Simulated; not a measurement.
# CaCu2I6: one candidate of a structure search, part 3 of 3

Where does this trial cell of CaCu2I6 go when cell and atoms are let free?

DFT PBE, scalar-relativistic, plane waves, PAW.

## 4. A further run, with the input changed

input.yaml reads:

```yaml
crystal:
  lattice:
    - [0.0, 5.4754036825, 5.4754036825]
    - [5.4754036825, 0.0, 5.4754036825]
    - [5.4754036825, 5.4754036825, 0.0]
  atoms:
    - { symbol: Ca, position: [0.0, 0.0, 0.0] }
    - { symbol: Cu, position: [0.75, 0.75, 0.75] }
    - { symbol: Cu, position: [0.25, 0.25, 0.25] }
    - { symbol: I, position: [0.5, 0.0, 0.0] }
    - { symbol: I, position: [0.0, 0.5, 0.5] }
    - { symbol: I, position: [0.0, 0.5, 0.0] }
    - { symbol: I, position: [0.5, 0.0, 0.5] }
    - { symbol: I, position: [0.0, 0.0, 0.5] }
    - { symbol: I, position: [0.5, 0.5, 0.0] }
basis:
  ecutwfc: 420
kpoints:
  mp_grid: { grid: [3, 3, 3] }
hamiltonian:
  xc: pbe
scf:
  occupations: { method: gaussian, width: 0.1 }
  mixing: { algorithm: anderson, beta: 0.2 }
output:
  forces: true
  eigenvalues: true
  stress: true
total_charge: -1
```

Command:

```
$ dft run input.yaml --threads 1 --pin off --max-ram 2560MiB --backend cpu --events-out ev --progress --plain --runs-dir out
```

The program printed (excerpt; [...] marks lines left out):

```text
Warning: RAYON_NUM_THREADS=1 ignored (pool sized by the plan → 1); use --threads N
[...]
Pseudopotentials: kind: paw
Pseudopotential: Ca, paw, valence charge 10, recommended cutoff 420 eV (normal), Ca.paw
Pseudopotential: Cu, paw, valence charge 19, recommended cutoff 420 eV (normal), Cu.paw
Pseudopotential: I, paw, valence charge 17, recommended cutoff 420 eV (normal), I.paw
Functional definition: PBE
[...]
Crystal: 9 atoms, lattice volume = 328.306 Å³
[...]
  atom   4  I      0.00000000    -0.00000000     0.00000000
  atom   5  I      0.00000000     0.00000000    -0.00000000
  atom   6  I      0.00000000    -0.00000000    -0.00000000
  atom   7  I      0.00000000    -0.00000000    -0.00000000
  atom   8  I      0.00000000    -0.00000000     0.00000000
[...]
--- Stress (GPa, compression-positive) ---
        0.753377       0.000000       0.000000
       -0.000000       0.753377      -0.000000
        0.000000       0.000000       0.753377
  P = ⅓ Tr σ = 0.7534 GPa (7.534 kbar)
--- Band table (eV) ---
[...]
```

Run time: 9.9 s. Hardware: 1 thread of Arm Neoverse V2, shared host; peak memory 0.6 GiB.

## 5. Can this result be trusted?

This run ends as converged. That alone doesn't make the input a sound one.

The suspect setting: total_charge is -1. With this charge the calculation describes a differently charged system.

The way back: delete total_charge (the default then holds).

```
    run     ending   energy change  pressure (GPa)  gap (eV)  force (eV/Å)  cycles     time
 step 3  converged               -             0.0      0.00          0.00       -  1.9 min
altered  converged  not comparable             0.8      0.00          0.00      17    9.9 s
```

After a change of charge the difference of the totals has no physical meaning; the pressure goes from 0.0 to 0.8 GPa. The k-point mesh changed too.

## 6. Results

What follows sums up all 3 parts. Changes of volume or cell count from the first structure of part 1.

```
                              quantity                                                                         value
symmetry at the end (tolerance 0.05 Å)                                                   space group Fm-3m (No. 225)
                     conventional cell  a = 10.951 Å, b = 10.951 Å, c = 10.951 Å, α = 90.00°, β = 90.00°, γ = 90.00°
                                volume                                                                 36.48 Å³/atom
              energy over the elements                                                                 -0.33 eV/atom
                       gap on the mesh                                                                  none (metal)
```

What this shows: The space group Fm-3m (No. 225) is kept, and the volume per atom shrinks by 3.6 % from the first guess. A negative formation energy is needed for stability but isn't enough; other structures and compounds were not set against it here. No finished test with a distortion of lower symmetry is shown, so the end may be a saddle point. Spin-orbit coupling is left out for I. Other magnetic orders were not searched.
